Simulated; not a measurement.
# k/tetragonal_perovskite: the cell at several levels of theory

Cell and atoms of k/tetragonal_perovskite (tetragonal perovskite A host) are relaxed in turn with PBE, r2SCAN and PBEsol. This is a trial cell built on a prototype, not taken from a measured structure, and it needn't be the compound's ground state.

Code: an electronic-structure code. PAW datasets, plane waves, zero pressure. The structure was generated, not taken from experiment, and needn't be the ground state; spin polarisation is off.

## Step 1: Starting point

This is the cell as the run starts from it, not yet at rest; its lengths are not the crystal's.

The symmetry is Pmm2 (No. 25, orthorhombic); a = 3.615 Å, b = 7.230 Å, c = 3.717 Å in the conventional setting, 9.71 Å³ an atom. Near Pb stand 12 O at 2.54–2.64 Å; near Ti stand 5 O at 1.67–1.81 Å; near O stand 2 Ti at 1.81 Å and 2 Pb at 2.54–2.64 Å and 2 Ba at 2.54–2.64 Å; near O stand 2 Ti at 1.81 Å and 4 Pb at 2.54–2.64 Å; near O stand 1 Ti at 1.67 Å.

As a file:

```
CELL_PARAMETERS angstrom
3.61492 0.00000 0.00000
0.00000 7.22984 0.00000
0.00000 0.00000 3.71663
ATOMIC_POSITIONS crystal
Pb 0.50000 0.00000 0.41746
Ti 0.00000 0.75000 0.89996
O 0.50000 0.75000 0.93578
O 0.00000 0.00000 0.93578
O 0.00000 0.75000 0.45103
Ba 0.50000 0.50000 0.41746
Ti 0.00000 0.25000 0.89996
O 0.50000 0.25000 0.93578
O 0.00000 0.50000 0.93578
O 0.00000 0.25000 0.45103
```

## Step 2: Relaxing with PBE

input.yaml

```yaml
crystal:
  lattice:
    - [3.6149208, 0.0, 0.0]
    - [0.0, 7.22984161, 0.0]
    - [0.0, 0.0, 3.71663281]
  atoms:
    - { symbol: Pb, position: [0.5, 0.0, 0.41745854] }
    - { symbol: Ti, position: [0.0, 0.75, 0.8999573] }
    - { symbol: O, position: [0.5, 0.75, 0.93577946] }
    - { symbol: O, position: [0.0, 0.0, 0.93577946] }
    - { symbol: O, position: [0.0, 0.75, 0.45102825] }
    - { symbol: Ba, position: [0.5, 0.5, 0.41745854] }
    - { symbol: Ti, position: [0.0, 0.25, 0.8999573] }
    - { symbol: O, position: [0.5, 0.25, 0.93577946] }
    - { symbol: O, position: [0.0, 0.5, 0.93577946] }
    - { symbol: O, position: [0.0, 0.25, 0.45102825] }
kpoints:
  mp_grid: { grid: [6, 4, 6] }
hamiltonian:
  xc: pbe
scf:
  occupations: { method: fermi_dirac, width: 0.02 }
relax:
  f_tol: 0.005
  cell: {}
```

Started as:

```sh
dft run input.yaml --threads 2 --pin off --max-ram 18432MiB --backend cpu --events-out ev --progress --plain --runs-dir out
```

The runs that follow: Relaxing with r2SCAN; Relaxing with PBEsol.

Q: Predict the outcome of this session. Wanted: for each run, a; b; c; volume; space group; SCF geometries.

The runs gave:

| level | a (Å) | b (Å) | c (Å) | volume (Å³/atom) | space group | SCF geometries |
| --- | --- | --- | --- | --- | --- | --- |
| PBE | 3.894 | 7.778 | 4.635 | 14.040 | Pmm2 | 41 |
| r2SCAN | 3.929 | 7.847 | 4.208 | 12.974 | Pmm2 | 12 |
| PBEsol | 3.923 | 7.836 | 4.093 | 12.583 | Pmm2 | 19 |

What this shows: The first relaxation changed the volume by +44.5 % from the start. The volume runs from PBEsol (least) to PBE (most), a spread of 11.6 %, or 3.7 % in length if all axes shared it alike.

Wall-clock times with 10 atoms in the input: PBEsol relaxation, 3.6 min; r2SCAN relaxation, 5.6 min; PBE relaxation, 7.4 min. They ran on 2 threads of AMD EPYC 7R13 (Zen 3). This isn't a like-for-like benchmark. The machines were shared, and the program was a development build.
